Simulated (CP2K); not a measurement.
**PM6 run of CHClGaN (SMILES N#[C][GaH][Cl])**

What is the vertical electron affinity of CHClGaN at PM6? 

Program for the calculation: CP2K 2026.2.

1 further run of the same task is left out (set aside as unsound or not needed).

## (1) The system as given

The species is CHClGaN (5 atoms), meant as a singlet with charge 0. SMILES: `N#[C][GaH][Cl]`. The shape comes from GFN2-xTB, which is rough for such elements, and wasn't checked as a minimum.

Bond lengths: N1–C2 1.148 Å, C2–Ga3 2.000 Å, Ga3–Cl4 2.068 Å, Ga3–H5 1.562 Å. Angles: N1–C2–Ga3 179.3°, C2–Ga3–Cl4 119.3°, C2–Ga3–H5 113.3°, Cl4–Ga3–H5 127.4°.

## (2) Energy and gradient at PM6

Input file molecule.xyz:

```xyz
5

N      1.322410    -1.464080     1.444680
C      0.730410    -0.754220     0.763900
Ga    -0.314170     0.487980    -0.403940
Cl    -2.089890    -0.161880    -1.240750
H      0.351250     1.892200    -0.563890
```

Input file job.inp:

```
&GLOBAL
  PROJECT job
  RUN_TYPE ENERGY_FORCE
  PRINT_LEVEL MEDIUM
&END GLOBAL
&FORCE_EVAL
  METHOD QUICKSTEP
  &DFT
    &QS
      METHOD PM6
      EPS_DEFAULT 1.0E-10
      &SE
        &COULOMB
          CUTOFF [angstrom] 50
          RC_RANGE [angstrom] 0
        &END COULOMB
        &EXCHANGE
          CUTOFF [angstrom] 50
          RC_RANGE [angstrom] 0
        &END EXCHANGE
      &END SE
    &END QS
    &POISSON
      PERIODIC NONE
      POISSON_SOLVER ANALYTIC
    &END POISSON
    &SCF
      SCF_GUESS ATOMIC
      EPS_SCF 1.0E-06
      MAX_SCF 50
      &OT
        MINIMIZER CG
        PRECONDITIONER FULL_ALL
      &END OT
      &OUTER_SCF
        EPS_SCF 1.0E-06
        MAX_SCF 8
      &END OUTER_SCF
    &END SCF
    &PRINT
      &MOMENTS
        PERIODIC F
        REFERENCE COM
        MAX_MOMENT 1
      &END MOMENTS
      &MO_CUBES
        NLUMO 5
        NHOMO -1
        WRITE_CUBE F
      &END MO_CUBES
      &HIRSHFELD OFF
      &END HIRSHFELD
    &END PRINT
  &END DFT
  &SUBSYS
    &CELL
      ABC 13.4 13.4 12.7
      PERIODIC NONE
    &END CELL
    &TOPOLOGY
      COORD_FILE_NAME molecule.xyz
      COORD_FILE_FORMAT XYZ
      &CENTER_COORDINATES
      &END CENTER_COORDINATES
    &END TOPOLOGY
  &END SUBSYS
  &PRINT
    &FORCES ON
    &END FORCES
  &END PRINT
&END FORCE_EVAL
```

Run with:

```
$ OMP_NUM_THREADS=1 cp2k.psmp -i job.inp -o job.out
```

Log:

```text
CP2K| version string:                                       CP2K version 2026.2
[...]
 GLOBAL| Method name                                                        CP2K
[...]
 GLOBAL| Run type                                                   ENERGY_FORCE
[...]
                             - Atoms:                                          5
[...]
                             - Spherical basis functions:                     22
[...]
 Number of electrons:                                                         20
[...]
     1 OT CG       0.15E+00    0.0     0.37116520       -19.6477781511 -1.96E+01
[...]
    44 OT CG       0.76E-01    0.0     0.00000075       -23.1532677888 -1.03E-11
  *** SCF run converged in    44 steps ***
  Core-core repulsion energy [eV]:                            767.17803122560031
  Core Hamiltonian energy [eV]:                              -987.58773841099480
  Two-electron integral energy [eV]:                         -819.24550029804777
  Electronic energy [eV]:                                   -1397.21048856001880
  Total energy [eV]:                                         -630.03245733441838
  Atomic reference energy [eV]:                               630.15910493208264
  Heat of formation [kcal/mol]:                                 2.92056321512640
[...]
 SE_DIPOLE| Moment [Debye]          1.12109798      -2.83637093       1.89655497
 SE_DIPOLE| Derivative [a.u.]       0.00000000       0.00000000       0.00000000
 *** WARNING in qs_scf_post_se.F:140 :: Printing of MO cube files not ***
 *** implemented for Semi-Empirical method.                           ***
 ENERGY| Total FORCE_EVAL ( QS ) energy [hartree]            -23.153267788794551
 FORCES| Atomic forces [hartree/bohr]
 FORCES|   Atom     x               y               z               |f|
 FORCES|      1  4.77334384E-03 -2.88977148E-03  3.80914587E-03   6.75612188E-03
 FORCES|      2 -3.35406784E-02  2.60064360E-02 -3.11628990E-02   5.26539466E-02
 FORCES|      3  5.40600652E-02  7.71872780E-03  3.05976053E-02   6.25961888E-02
 FORCES|      4 -9.88928419E-03 -6.23698857E-03 -3.63338450E-03   1.22433431E-02
 FORCES|      5 -1.54034465E-02 -2.45984038E-02  3.89532358E-04   2.90258396E-02
 FORCES| Sum     5.55111512E-17  5.55111512E-17 -4.16333634E-17
 FORCES| Total atomic force                                       8.88611995E-17
[...]
```

Run time: 2.1 s. Hardware: 1 thread of AMD EPYC 7R43 (Zen 3), shared host; peak memory 0.18 GiB.

## (3) The doublet anion at the same level

molecule.xyz is that of step 2.

Input file calc.inp:

```
&GLOBAL
   PROJECT calc
   RUN_TYPE ENERGY_FORCE
   PRINT_LEVEL MEDIUM
&END

&FORCE_EVAL
   METHOD QUICKSTEP
   &DFT
      CHARGE -1
      MULTIPLICITY 2
      SPIN_POLARIZED T
      &QS
         METHOD PM6
         EPS_DEFAULT 1.0E-10
         &SE
            &COULOMB
               CUTOFF [angstrom] 50
               RC_RANGE [angstrom] 0
            &END
            &EXCHANGE
               CUTOFF [angstrom] 50
               RC_RANGE [angstrom] 0
            &END
         &END
      &END
      # cluster boundary conditions
      &POISSON
         PERIODIC NONE
         POISSON_SOLVER ANALYTIC
      &END
      &SCF
         SCF_GUESS ATOMIC
         EPS_SCF 1.0E-06
         MAX_SCF 100
         ADDED_MOS 8
         &DIAGONALIZATION
            ALGORITHM STANDARD
         &END
         &MIXING
            METHOD DIRECT_P_MIXING
            ALPHA 0.4
         &END
      &END
      # extra output
      &PRINT
         &MOMENTS
            PERIODIC F
            REFERENCE COM
            MAX_MOMENT 1
         &END
         &MO ON
            ENERGIES T
            OCCUPATION_NUMBERS T
            NDIGITS 6
            &EACH
               QS_SCF 0
            &END
            ADD_LAST NUMERIC
         &END
         &HIRSHFELD OFF
         &END
      &END
   &END
   # atoms, cell and kinds
   &SUBSYS
      &CELL
         ABC 13.4 13.4 12.7
         PERIODIC NONE
      &END
      &TOPOLOGY
         COORD_FILE_NAME molecule.xyz
         COORD_FILE_FORMAT XYZ
         &CENTER_COORDINATES
         &END
      &END
   &END
   &PRINT
      &FORCES ON
      &END
   &END
&END
```

Run with:

```
$ OMP_NUM_THREADS=1 cp2k.psmp -i calc.inp -o calc.out
```

Log:

```text
CP2K| version string:                                       CP2K version 2026.2
[...]
 GLOBAL| Method name                                                        CP2K
[...]
 GLOBAL| Run type                                                   ENERGY_FORCE
[...]
                             - Atoms:                                          5
[...]
                             - Spherical basis functions:                     22
[...]
 Number of electrons:                                                         11
[...]
     1 P_Mix/Diag. 0.40E+00    0.0     0.31471099       -18.6784245375 -1.87E+01
[...]
    26 DIIS/Diag.  0.12E-06    0.0     0.00000039       -23.2200569613 -1.10E-11
  *** SCF run converged in    26 steps ***
  Core-core repulsion energy [eV]:                            767.17803122560031
  Core Hamiltonian energy [eV]:                             -1014.45564890236722
  Two-electron integral energy [eV]:                         -769.14453093660882
  Electronic energy [eV]:                                   -1399.02791437067162
  Total energy [eV]:                                         -631.84988314507132
  Atomic reference energy [eV]:                               630.15910493208264
  Heat of formation [kcal/mol]:                               -38.99027494295058
[...]
 SE_DIPOLE| Moment [Debye]          2.09495879      -2.13986077       2.20649614
 SE_DIPOLE| Derivative [a.u.]       0.00000000       0.00000000       0.00000000
 ENERGY| Total FORCE_EVAL ( QS ) energy [hartree]            -23.220056961302021
 FORCES| Atomic forces [hartree/bohr]
 FORCES|   Atom     x               y               z               |f|
 FORCES|      1  1.71989573E-02 -1.70670349E-02  1.76555685E-02   2.99801086E-02
 FORCES|      2 -4.85928141E-02  4.30873013E-02 -4.76098752E-02   8.05262524E-02
 FORCES|      3  7.45302743E-02  1.81885446E-02  3.83918188E-02   8.57876256E-02
 FORCES|      4 -2.33551804E-02 -1.08678090E-02 -9.91568742E-03   2.76024380E-02
 FORCES|      5 -1.97812372E-02 -3.33410020E-02  1.47817527E-03   3.87956796E-02
 FORCES| Sum     9.71445147E-17 -2.77555756E-17 -6.93889390E-18
 FORCES| Total atomic force                                       1.01269823E-16
[...]
```

It took 1.4 s on 1 thread of AMD EPYC 7R43 (Zen 3), shared host; peak memory 0.18 GiB.

## (4) Summary of results

At PM6:

| quantity | value |
| --- | --- |
| singlet CHClGaN: total energy | -23.15327 Eh |
| singlet CHClGaN: dipole moment | 3.59 D |
| singlet CHClGaN: heat of formation at this unrelaxed shape | 2.9 kcal/mol |
| singlet CHClGaN: largest force on an atom | 3.219 eV/Å |
| doublet anion: total energy | -23.22006 Eh |
| doublet anion: HOMO energy (highest over α and β) | -2.08 eV |
| doublet anion: LUMO energy (lowest over α and β) | 3.85 eV |
| doublet anion: heat of formation at this unrelaxed shape | -39.0 kcal/mol |
| doublet anion: largest force on an atom | 4.411 eV/Å |
| vertical electron affinity (to the doublet anion) | 1.817 eV |

In words: At fixed nuclei the extra electron is bound by 1.82 eV (175 kJ/mol). The largest force (singlet CHClGaN) is 3.22 eV/Å: the shape isn't a stationary point for this species at this level. A minimal valence basis can't be trusted even for the sign of an electron affinity.
